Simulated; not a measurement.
**SeO2 (selenium dioxide): levels of theory compared**

Aim: a comparison of 6 runs (UHF/STO-3G, BHLYP/STO-3G, HSE06/STO-3G, PBE/STO-3G, wB97M-V/STO-3G, wB97X/STO-3G) of SeO2 (selenium dioxide). 

Program for the calculation: unnamed code.

61 further runs of the same task are left out: 23 that didn't finish, 38 set aside as unsound or not needed.

**1. The structure to begin with**

SeO2 has 3 atoms, charge 0, and is taken as a singlet. SMILES: `O=[Se]=O`. The Se2–O1 distance was set to 2.351 Å, away from the relaxed value.

Bond lengths: Se2–O3 1.568 Å.

**2. A single-point energy at UHF/STO-3G (run 1)**

File job.yaml:

```yaml
crystal:
  periodic: [false, false, false]
  atoms:
    - {symbol: O, position_ang: [0.944276, -1.809844, 0.287687]}
    - {symbol: Se, position_ang: [-0.535420, -0.070350, -0.271180]}
    - {symbol: O, position_ang: [0.084370, 1.300380, 0.169780]}
basis:
  gaussian:
    orbitals: STO-3G
magnetization:
  spin_polarized: true
hamiltonian:
  xc: hf
accuracy: high
```

On the command line:

```
$ dft run job.yaml --threads 1 --pin off --max-ram 2610MiB --events-out events.jsonl --progress --plain --runs-dir runs
```

Log:

```text
Warning: RAYON_NUM_THREADS=1 ignored (pool sized by the plan → 1); use --threads N
Functional definition: HF
  name "HF"
  exchange = exact_x
  correlation = 0
411 factors; integrals over basis functions are off by at most 2.1e-8 eV
mean field evaluation 1: about -68577.2718 eV, gradient 3.3e1 eV
mean field evaluation 2: about -68577.3561 eV, gradient 3.3e1 eV
mean field evaluation 4: about -68558.3072 eV, gradient 6.6e1 eV
mean field evaluation 8: about -68598.2382 eV, gradient 2.7e0 eV
mean field evaluation 16: about -68599.8579 eV, gradient 1.9e0 eV
mean field evaluation 32: about -68594.9253 eV, gradient 2.4e1 eV
mean field evaluation 64: about -68603.4234 eV, gradient 3.8e-4 eV
mean field evaluation 96: about -68603.0402 eV, gradient 9.2e-1 eV
mean field evaluation 128: about -68603.3614 eV, gradient 4.4e-2 eV
mean field evaluation 160: about -68601.1028 eV, gradient 1.2e0 eV
mean field evaluation 192: about -68600.7449 eV, gradient 1.7e0 eV
mean field evaluation 224: about -68600.8009 eV, gradient 4.0e0 eV
mean field evaluation 256: about -68600.2114 eV, gradient 4.3e0 eV
mean field evaluation 288: about -68566.9709 eV, gradient 5.1e1 eV
mean field evaluation 320: about -68601.1476 eV, gradient 7.1e0 eV
mean field -68603.42341379 eV, -2521.1293093862 hartree, gradient 2.8e-8 eV, S^2 1.847090; 10 other end points of the search recorded, 0 dependent functions left out
reference -68603.42341379 eV, -2521.1293093862 hartree; 25, 25 occupied and 3, 3 virtual orbitals, 411 factors
Total energy: -68603.42341379 eV, -2521.1293093862 hartree
```

It took 2.1 s on 1 thread of Arm Neoverse V1, shared host.

**3. A single-point energy at BHLYP/STO-3G (run 2)**

Changes to job.yaml since step 2:

```diff
@@ -7,8 +7,4 @@
 basis:
-  gaussian:
-    orbitals: STO-3G
-magnetization:
-  spin_polarized: true
-hamiltonian:
-  xc: hf
+  gaussian: {orbitals: STO-3G}
+hamiltonian: {xc: {name: BHLYP}}
 accuracy: high
```

On the command line:

```
$ dft run job.yaml --threads 1 --pin off --max-ram 2610MiB --events-out events.jsonl --progress --plain --runs-dir runs
```

Log:

```text
Warning: RAYON_NUM_THREADS=1 ignored (pool sized by the plan → 1); use --threads N
Functional definition: BHLYP
  name "BHLYP"
  parameter a = 0.5
  exchange = (1 - a)*b88_x + a*exact_x
  correlation = lyp_c
411 factors; integrals over basis functions are off by at most 2.1e-8 eV
mean field evaluation 1: about -68634.4859 eV, gradient 5.1e1 eV
mean field evaluation 2: about -68454.9290 eV, gradient 6.4e1 eV
mean field evaluation 4: about -68559.0379 eV, gradient 1.3e2 eV
mean field evaluation 8: about -68653.1938 eV, gradient 6.9e-3 eV
mean field evaluation 16: about -68652.6355 eV, gradient 4.2e0 eV
mean field -68653.23917055 eV, -2522.9600046809 hartree, gradient 7.9e-8 eV, S^2 0.000000; 1 other end points of the search recorded, 0 dependent functions left out
reference -68653.23918482 eV, -2522.9600052053 hartree; 25, 25 occupied and 3, 3 virtual orbitals, 411 factors
Total energy: -68653.23918482 eV, -2522.9600052053 hartree
```

Run time: 1.6 s. Hardware: 1 thread of Arm Neoverse V1, shared host; peak memory 0.094 GiB.

Runs 3 to 5 aren't shown in full; the table further down has their settings and results.

**4. A single-point energy at wB97X/STO-3G (run 6)**

File molecule.yaml:

```yaml
crystal:
  periodic: [false, false, false]
  atoms:
    - symbol: O
      position_ang: [0.944276, -1.809844, 0.287687]
    - symbol: Se
      position_ang: [-0.535420, -0.070350, -0.271180]
    - symbol: O
      position_ang: [0.084370, 1.300380, 0.169780]
basis:
  gaussian:
    orbitals: STO-3G
hamiltonian:
  xc: {name: wB97X}
accuracy: high
```

On the command line:

```
$ dft run molecule.yaml --threads 1 --pin off --max-ram 2610MiB --events-out events.jsonl --progress --plain --runs-dir runs
```

Log:

```text
Warning: RAYON_NUM_THREADS=1 ignored (pool sized by the plan → 1); use --threads N
Functional definition: wB97X
  name "wB97X"
  parameter omega = 0.3/bohr
  parameter cx = 0.157706
  parameter cx1 = 0.726479
  parameter cx2 = 1.04760
  parameter cx3 = -5.70635
  parameter cx4 = 13.2794
  parameter css1 = -4.33879
  parameter css2 = 18.2308
  parameter css3 = -31.7430
  parameter css4 = 17.2901
  parameter cos1 = 2.37031
  parameter cos2 = -11.3995
  parameter cos3 = 6.58405
  parameter cos4 = -3.78132
  exchange = spin_sum(e_x_unif_sr(omega)*poly(b97_u_x, 1 - cx, cx1, cx2, cx3, cx4)) + cx*exact_x_sr(omega)
      + exact_x_lr(omega)
  correlation = spin_sum(e_c_pw_same_spin*poly(b97_u_same, 1, css1, css2, css3, css4))
      + integral(e_c_pw_opposite_spin*poly(b97_u_opposite, 1, cos1, cos2, cos3, cos4))
411 factors; integrals over basis functions are off by at most 2.1e-8 eV
125 factors; integrals over basis functions are off by at most 1.4e-9 eV
mean field evaluation 1: about -68635.5860 eV, gradient 5.1e1 eV
mean field evaluation 2: about -68458.9262 eV, gradient 7.9e1 eV
mean field evaluation 4: about -68570.9887 eV, gradient 1.3e2 eV
mean field evaluation 8: about -68653.2194 eV, gradient 1.8e-3 eV
mean field evaluation 16: about -68653.2177 eV, gradient 1.5e-8 eV
mean field -68653.21770848 eV, -2522.9592159645 hartree, gradient 1.6e-8 eV, S^2 0.000000; 1 other end points of the search recorded, 0 dependent functions left out
reference -68653.21770757 eV, -2522.9592159310 hartree; 25, 25 occupied and 3, 3 virtual orbitals, 411 factors
Total energy: -68653.21770757 eV, -2522.9592159310 hartree
```

Run time: 6.6 s. Hardware: 1 thread of Arm Neoverse V1, shared host; peak memory 0.23 GiB.

**5. Overview of the runs**

```csv
run,level,energy (Eh),wall time
1,UHF/STO-3G,-2521.129309,2.1 s
2,BHLYP/STO-3G,-2522.960005,1.6 s
3,HSE06/STO-3G,-2522.595848,1.8 s
4,PBE/STO-3G,-2522.444661,3.9 s
5,wB97M-V/STO-3G,-2523.025296,17 s
6,wB97X/STO-3G,-2522.959216,6.6 s
```

**6. Results**

| quantity | value |
| --- | --- |
| run 6: total energy | -2522.95922 Eh |

Totals of different functionals can't be ranked against each other. In runs 1, 2, 3, 4, 5, 6 the basis is minimal, so the values are rough. Spin contamination of the reference: run 1 ⟨S²⟩ = 1.85. Where it is this large, the reference is a mixture of spin states, and values that rest on it are in doubt. All runs together took 33 s, the longest 17 s.
